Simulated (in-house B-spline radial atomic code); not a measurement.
# Ac³⁺: excited configurations

How much energy does it take to promote electrons of Ac³⁺ to other shells? Each configuration is solved by itself and compared with the reference.

Method: scalar-relativistic (spin-free one-electron X2C) BHandHLYP, spin-polarised, spherical density, exact exchange averaged over the configuration, Fermi nucleus, basis-set limit. Code: in-house B-spline radial atomic code version 1.

## Step 1: The system

```
element       : actinium (Z = 89)
charge        : +3
electrons     : 86
configuration : [Xe] 4f14 5d10 6s2 6p6
Hamiltonian   : scalar-relativistic (X2C)
nucleus       : Fermi, rms radius 5.670 fm
```

Outer shells as boxes (Hund's rule):

[Xe] 4f14 5d10 6s2 6p6
```
[Xe] core
4f [↑↓][↑↓][↑↓][↑↓][↑↓][↑↓][↑↓]
5d [↑↓][↑↓][↑↓][↑↓][↑↓]
6s [↑↓]
6p [↑↓][↑↓][↑↓]
```

Where spins are not typed, each open shell is filled with up spins first.

Settings, as recorded:

```ini
Z = 89
electrons = 86.0
configuration = [Xe] 4f14 5d10 6s2 6p6
hamiltonian = x2c
method = bhandhlyp
spin_polarised = True
nucleus = fermi
rms_radius = 5.669742287528599
mass_number = 227
atomic_mass = 227.027750594
speed_of_light = 137.035999084
exact_exchange = averaged over the configuration
```

This reference run was done before. Its total energy is -25710.215227 hartree, and its levels are (the highest eight at most):

```csv
orbital,occupation,energy (eV),<r> (bohr)
5p down,3,-210.94,0.8031
5p up,3,-210.94,0.8031
5d down,5,-108.42,0.9610
5d up,5,-108.42,0.9610
6s down,1,-67.063,1.605
6s up,1,-67.063,1.605
6p down,3,-44.353,1.921
6p up,3,-44.353,1.921
```

## Step 2: Run with [Xe] 4f14 5d10 6s2 6p5 7s1

Settings: those of step 1 with these lines changed.

```diff
@@ -2,3 +2,3 @@
 electrons = 86.0
-configuration = [Xe] 4f14 5d10 6s2 6p6
+configuration = [Xe] 4f14 5d10 6s2 6p5 7s1
 hamiltonian = x2c
```

On the command line:

```
python run_scf.py task.json out
```

One command runs all members of the session, one after another, from task.json.

From the run's result record (rounded, not every field):

```text
status: converged
iterations: 10
energy [hartree]: {"total": -25709.4197012, "kinetic": 30968.1086048, "nuclear": -65830.2237444, "coulomb": 9608.22884225, "exact_exchange": -224.406052727, "xc": -231.127351121}
orbitals [hartree, bohr; first row names the columns]:
  - ["name", "occ", "eps", "<r>"]
  - ["1s up", 1.0, -3932.2332, 0.013408]
  - ["1s down", 1.0, -3932.2296, 0.013408]
  - ["2s up", 1.0, -729.75577, 0.0592]
  - ["2s down", 1.0, -729.75382, 0.0592]
  - ["2p up", 3.0, -617.52853, 0.054831]
  - ["2p down", 3.0, -617.52614, 0.054831]
  - ["3s up", 1.0, -184.25612, 0.1545]
  - ["3s down", 1.0, -184.25325, 0.1545]
  - ["3p up", 3.0, -152.44817, 0.15756]
  - ["3p down", 3.0, -152.4453, 0.15756]
  - ["3d up", 5.0, -121.39625, 0.14418]
  - ["3d down", 5.0, -121.39465, 0.14418]
  - ["4s up", 1.0, -47.344419, 0.33753]
  - ["4s down", 1.0, -47.339236, 0.33754]
  - ["4p up", 3.0, -36.79115, 0.36057]
  - ["4p down", 3.0, -36.786449, 0.36058]
  - ["4d up", 5.0, -25.053096, 0.37681]
  - ["4d down", 5.0, -25.049951, 0.37679]
  - ["5s up", 1.0, -11.189836, 0.71693]
  - ["5s down", 1.0, -11.177419, 0.71725]
  - ["5p up", 3.0, -7.9287583, 0.80299]
  - ["5p down", 3.0, -7.9182406, 0.80345]
  - ["4f up", 7.0, -12.643478, 0.37859]
  - ["4f down", 7.0, -12.640883, 0.37857]
  - ["5d up", 5.0, -4.1586186, 0.96016]
  - ["5d down", 5.0, -4.1480386, 0.95784]
  - ["6s up", 1.0, -2.6295526, 1.5847]
  - ["6s down", 1.0, -2.5553923, 1.5849]
  - ["6p up", 3.0, -1.7703882, 1.8897]
  - ["6p down", 2.0, -1.727988, 1.8887]
  - ["7s up", 1.0, -0.86823066, 3.4276]
sum_r [bohr^k]: {"-1": 776.1766, "1": 46.96422, "2": 60.11437}
energy_minus_base [hartree]: 0.795526083
```

Wall time 0.71 s (1 thread, shared host).

energy_minus_base is the energy less that of the reference run.

## Step 3: [Xe] 4f13 5d10 6s2 6p6 7s1

Settings: those of step 2 with these lines changed.

```diff
@@ -2,3 +2,3 @@
 electrons = 86.0
-configuration = [Xe] 4f14 5d10 6s2 6p5 7s1
+configuration = [Xe] 4f13 5d10 6s2 6p6 7s1
 hamiltonian = x2c
```

From the record:

```text
status: converged
iterations: 10
energy [hartree]: {"total": -25698.5820455, "kinetic": 30960.0683325, "nuclear": -65744.4471926, "coulomb": 9539.21818657, "exact_exchange": -223.082585934, "xc": -230.338786014}
orbitals [hartree, bohr; first row names the columns]:
  - ["name", "occ", "eps", "<r>"]
  - ["1s up", 1.0, -3933.2205, 0.013408]
  - ["1s down", 1.0, -3933.2191, 0.013408]
  - ["2s up", 1.0, -730.83044, 0.059203]
  - ["2s down", 1.0, -730.82676, 0.059203]
  - ["2p up", 3.0, -618.59528, 0.054835]
  - ["2p down", 3.0, -618.59234, 0.054835]
  - ["3s up", 1.0, -185.44903, 0.15451]
  - ["3s down", 1.0, -185.3909, 0.15448]
  - ["3p up", 3.0, -153.63986, 0.15757]
  - ["3p down", 3.0, -153.57498, 0.15753]
  - ["3d up", 5.0, -122.58175, 0.1442]
  - ["3d down", 5.0, -122.51734, 0.14414]
  - ["4s up", 1.0, -48.366536, 0.33663]
  - ["4s down", 1.0, -48.269338, 0.3367]
  - ["4p up", 3.0, -37.770558, 0.35922]
  - ["4p down", 3.0, -37.673295, 0.35934]
  - ["4d up", 5.0, -26.005099, 0.37456]
  - ["4d down", 5.0, -25.890693, 0.37482]
  - ["5s up", 1.0, -11.68316, 0.7085]
  - ["5s down", 1.0, -11.658357, 0.70921]
  - ["5p up", 3.0, -8.3486836, 0.79048]
  - ["5p down", 3.0, -8.3306445, 0.7911]
  - ["4f up", 7.0, -13.616501, 0.37383]
  - ["4f down", 6.0, -13.534574, 0.37426]
  - ["5d up", 5.0, -4.4792429, 0.93464]
  - ["5d down", 5.0, -4.4655424, 0.93573]
  - ["6s up", 1.0, -2.7375896, 1.5462]
  - ["6s down", 1.0, -2.7252117, 1.551]
  - ["6p up", 3.0, -1.8370265, 1.8388]
  - ["6p down", 3.0, -1.8290569, 1.8329]
  - ["7s up", 1.0, -0.88512231, 3.3701]
sum_r [bohr^k]: {"-1": 775.2165, "1": 47.60532, "2": 61.12972}
energy_minus_base [hartree]: 11.6331818
```

It took 0.69 s on 1 thread, shared host.

## Step 4: Configuration [Xe] 4f14 5d10 6s1 6p6 7s1

Settings: those of step 3 with these lines changed.

```diff
@@ -2,3 +2,3 @@
 electrons = 86.0
-configuration = [Xe] 4f13 5d10 6s2 6p6 7s1
+configuration = [Xe] 4f14 5d10 6s1 6p6 7s1
 hamiltonian = x2c
```

From the record:

```text
status: converged
iterations: 10
energy [hartree]: {"total": -25708.581905, "kinetic": 30966.3297881, "nuclear": -65822.2372289, "coulomb": 9602.82198821, "exact_exchange": -224.418386392, "xc": -231.078066091}
orbitals [hartree, bohr; first row names the columns]:
  - ["name", "occ", "eps", "<r>"]
  - ["1s up", 1.0, -3932.3073, 0.013408]
  - ["1s down", 1.0, -3932.2993, 0.013408]
  - ["2s up", 1.0, -729.82554, 0.0592]
  - ["2s down", 1.0, -729.82011, 0.0592]
  - ["2p up", 3.0, -617.59753, 0.054831]
  - ["2p down", 3.0, -617.59515, 0.054831]
  - ["3s up", 1.0, -184.32613, 0.1545]
  - ["3s down", 1.0, -184.31938, 0.15451]
  - ["3p up", 3.0, -152.518, 0.15756]
  - ["3p down", 3.0, -152.51468, 0.15756]
  - ["3d up", 5.0, -121.46592, 0.14418]
  - ["3d down", 5.0, -121.46389, 0.14418]
  - ["4s up", 1.0, -47.414422, 0.33752]
  - ["4s down", 1.0, -47.403548, 0.33757]
  - ["4p up", 3.0, -36.860976, 0.36057]
  - ["4p down", 3.0, -36.855244, 0.36055]
  - ["4d up", 5.0, -25.122714, 0.37681]
  - ["4d down", 5.0, -25.11834, 0.37678]
  - ["5s up", 1.0, -11.257552, 0.71681]
  - ["5s down", 1.0, -11.233846, 0.71768]
  - ["5p up", 3.0, -7.9954426, 0.80272]
  - ["5p down", 3.0, -7.9816965, 0.80143]
  - ["4f up", 7.0, -12.712945, 0.37857]
  - ["4f down", 7.0, -12.709301, 0.37854]
  - ["5d up", 5.0, -4.2222832, 0.95874]
  - ["5d down", 5.0, -4.2039695, 0.95549]
  - ["6s up", 1.0, -2.6717873, 1.575]
  - ["6p up", 3.0, -1.799685, 1.8735]
  - ["6p down", 3.0, -1.7267043, 1.8916]
  - ["7s up", 1.0, -0.87499844, 3.4083]
sum_r [bohr^k]: {"-1": 776.0801, "1": 47.17324, "2": 60.87963}
energy_minus_base [hartree]: 1.63332227
```

Wall time 0.65 s (1 thread, shared host).

## Step 5: Configuration [Xe] 4f14 5d10 6s2 6p5 6d1

Settings: those of step 4 with these lines changed.

```diff
@@ -2,3 +2,3 @@
 electrons = 86.0
-configuration = [Xe] 4f14 5d10 6s1 6p6 7s1
+configuration = [Xe] 4f14 5d10 6s2 6p5 6d1
 hamiltonian = x2c
```

From the record:

```text
status: converged
iterations: 10
energy [hartree]: {"total": -25709.4642261, "kinetic": 30967.8134316, "nuclear": -65835.8452486, "coulomb": 9614.13217475, "exact_exchange": -224.381892988, "xc": -231.18269098}
orbitals [hartree, bohr; first row names the columns]:
  - ["name", "occ", "eps", "<r>"]
  - ["1s up", 1.0, -3932.1639, 0.013408]
  - ["1s down", 1.0, -3932.1618, 0.013408]
  - ["2s up", 1.0, -729.68329, 0.0592]
  - ["2s down", 1.0, -729.68127, 0.0592]
  - ["2p up", 3.0, -617.45665, 0.054831]
  - ["2p down", 3.0, -617.45364, 0.054831]
  - ["3s up", 1.0, -184.18368, 0.1545]
  - ["3s down", 1.0, -184.18162, 0.1545]
  - ["3p up", 3.0, -152.37642, 0.15756]
  - ["3p down", 3.0, -152.37366, 0.15756]
  - ["3d up", 5.0, -121.32477, 0.14418]
  - ["3d down", 5.0, -121.32257, 0.14418]
  - ["4s up", 1.0, -47.27263, 0.33753]
  - ["4s down", 1.0, -47.268313, 0.33754]
  - ["4p up", 3.0, -36.720371, 0.36057]
  - ["4p down", 3.0, -36.715633, 0.36058]
  - ["4d up", 5.0, -24.983011, 0.37681]
  - ["4d down", 5.0, -24.979126, 0.3768]
  - ["5s up", 1.0, -11.119764, 0.71709]
  - ["5s down", 1.0, -11.107208, 0.71733]
  - ["5p up", 3.0, -7.8609637, 0.80283]
  - ["5p down", 3.0, -7.8486562, 0.80356]
  - ["4f up", 7.0, -12.573114, 0.37861]
  - ["4f down", 7.0, -12.570121, 0.37858]
  - ["5d up", 5.0, -4.0913181, 0.96017]
  - ["5d down", 5.0, -4.0794061, 0.95803]
  - ["6s up", 1.0, -2.5650721, 1.5984]
  - ["6s down", 1.0, -2.488419, 1.5879]
  - ["6p up", 3.0, -1.7249, 1.901]
  - ["6p down", 2.0, -1.6650151, 1.9]
  - ["6d up", 1.0, -0.89671969, 2.6731]
sum_r [bohr^k]: {"-1": 776.2381, "1": 46.28428, "2": 55.466}
energy_minus_base [hartree]: 0.751001133
```

It took 0.74 s on 1 thread, shared host.

## Step 6: [Xe] 4f14 5d9 6s2 6p6 7s1

Settings: those of step 5 with these lines changed.

```diff
@@ -2,3 +2,3 @@
 electrons = 86.0
-configuration = [Xe] 4f14 5d10 6s2 6p5 6d1
+configuration = [Xe] 4f14 5d9 6s2 6p6 7s1
 hamiltonian = x2c
```

From the record:

```text
status: converged
iterations: 10
energy [hartree]: {"total": -25707.0607614, "kinetic": 30966.4612326, "nuclear": -65803.6032219, "coulomb": 9585.01184085, "exact_exchange": -224.034985076, "xc": -230.895627879}
orbitals [hartree, bohr; first row names the columns]:
  - ["name", "occ", "eps", "<r>"]
  - ["1s up", 1.0, -3932.5405, 0.013408]
  - ["1s down", 1.0, -3932.5389, 0.013408]
  - ["2s up", 1.0, -730.08433, 0.0592]
  - ["2s down", 1.0, -730.07325, 0.059199]
  - ["2p up", 3.0, -617.85609, 0.054831]
  - ["2p down", 3.0, -617.84564, 0.054831]
  - ["3s up", 1.0, -184.57201, 0.1545]
  - ["3s down", 1.0, -184.56661, 0.1545]
  - ["3p up", 3.0, -152.76385, 0.15756]
  - ["3p down", 3.0, -152.75848, 0.15755]
  - ["3d up", 5.0, -121.71565, 0.14417]
  - ["3d down", 5.0, -121.70618, 0.14418]
  - ["4s up", 1.0, -47.65078, 0.33748]
  - ["4s down", 1.0, -47.637414, 0.33751]
  - ["4p up", 3.0, -37.095553, 0.36051]
  - ["4p down", 3.0, -37.083464, 0.36052]
  - ["4d up", 5.0, -25.356991, 0.37671]
  - ["4d down", 5.0, -25.340722, 0.37692]
  - ["5s up", 1.0, -11.469922, 0.71506]
  - ["5s down", 1.0, -11.405109, 0.71441]
  - ["5p up", 3.0, -8.1916489, 0.79903]
  - ["5p down", 3.0, -8.1109209, 0.7985]
  - ["4f up", 7.0, -12.945807, 0.37838]
  - ["4f down", 7.0, -12.934429, 0.37817]
  - ["5d up", 5.0, -4.3839411, 0.94812]
  - ["5d down", 4.0, -4.3350642, 0.94927]
  - ["6s up", 1.0, -2.7197496, 1.5561]
  - ["6s down", 1.0, -2.6933984, 1.5654]
  - ["6p up", 3.0, -1.8256265, 1.8507]
  - ["6p down", 3.0, -1.8105605, 1.8496]
  - ["7s up", 1.0, -0.88165744, 3.3839]
sum_r [bohr^k]: {"-1": 775.8785, "1": 47.43843, "2": 61.28752}
energy_minus_base [hartree]: 3.15446586
```

Wall time 0.72 s (1 thread, shared host).

## Step 7: Run with [Xe] 4f14 5d10 6s1 6p6 7d1

Settings: those of step 6 with these lines changed.

```diff
@@ -2,3 +2,3 @@
 electrons = 86.0
-configuration = [Xe] 4f14 5d9 6s2 6p6 7s1
+configuration = [Xe] 4f14 5d10 6s1 6p6 7d1
 hamiltonian = x2c
```

From the record:

```text
status: converged
iterations: 10
energy [hartree]: {"total": -25708.1522795, "kinetic": 30965.6515374, "nuclear": -65812.5383903, "coulomb": 9594.09910359, "exact_exchange": -224.341009578, "xc": -231.023520589}
orbitals [hartree, bohr; first row names the columns]:
  - ["name", "occ", "eps", "<r>"]
  - ["1s up", 1.0, -3932.4113, 0.013408]
  - ["1s down", 1.0, -3932.4046, 0.013408]
  - ["2s up", 1.0, -729.92769, 0.0592]
  - ["2s down", 1.0, -729.92289, 0.0592]
  - ["2p up", 3.0, -617.70025, 0.054831]
  - ["2p down", 3.0, -617.6979, 0.054831]
  - ["3s up", 1.0, -184.42788, 0.1545]
  - ["3s down", 1.0, -184.42211, 0.15451]
  - ["3p up", 3.0, -152.62039, 0.15756]
  - ["3p down", 3.0, -152.6174, 0.15756]
  - ["3d up", 5.0, -121.56846, 0.14418]
  - ["3d down", 5.0, -121.56647, 0.14418]
  - ["4s up", 1.0, -47.515651, 0.33753]
  - ["4s down", 1.0, -47.506185, 0.33756]
  - ["4p up", 3.0, -36.963076, 0.36056]
  - ["4p down", 3.0, -36.957855, 0.36055]
  - ["4d up", 5.0, -25.224998, 0.3768]
  - ["4d down", 5.0, -25.220855, 0.37677]
  - ["5s up", 1.0, -11.357066, 0.71689]
  - ["5s down", 1.0, -11.335619, 0.71765]
  - ["5p up", 3.0, -8.0962216, 0.80249]
  - ["5p down", 3.0, -8.0832342, 0.80137]
  - ["4f up", 7.0, -12.815172, 0.37857]
  - ["4f down", 7.0, -12.811777, 0.37854]
  - ["5d up", 5.0, -4.3220412, 0.95831]
  - ["5d down", 5.0, -4.3048434, 0.95522]
  - ["6s up", 1.0, -2.7627188, 1.5765]
  - ["6p up", 3.0, -1.8910938, 1.8559]
  - ["6p down", 3.0, -1.8195731, 1.8844]
  - ["7d up", 1.0, -0.47224054, 5.4722]
sum_r [bohr^k]: {"-1": 775.9697, "1": 49.15961, "2": 80.844}
energy_minus_base [hartree]: 2.0629478
```

Wall time 0.71 s (1 thread, shared host).

## Step 8: All configurations in order

| net move | configuration | 2|M_S|+1 | energy above the reference (eV) | largest <r> (bohr) |
| --- | --- | --- | --- | --- |
| 6p → 6d | [Xe] 4f14 5d10 6s2 6p5 6d1 | 3 | 20.436 | 2.67 |
| 6p → 7s | [Xe] 4f14 5d10 6s2 6p5 7s1 | 3 | 21.647 | 3.43 |
| 6s → 7s | [Xe] 4f14 5d10 6s1 6p6 7s1 | 3 | 44.445 | 3.41 |
| 6s → 7d | [Xe] 4f14 5d10 6s1 6p6 7d1 | 3 | 56.136 | 5.47 |
| 5d → 7s | [Xe] 4f14 5d9 6s2 6p6 7s1 | 3 | 85.837 | 3.38 |
| 4f → 7s | [Xe] 4f13 5d10 6s2 6p6 7s1 | 3 | 316.56 | 3.37 |

The energies run from 20.436 eV (6p → 6d) to 316.56 eV (4f → 7s). 2 of them lie more than 60 % above minus the reference's highest level (44.353 eV), in the range where a state can decay by emitting an electron. The reference has 2|M_S|+1 = 1; 6 of the configurations differ from it in spin. These are spherical averages at the typed spins, not spectroscopic levels.
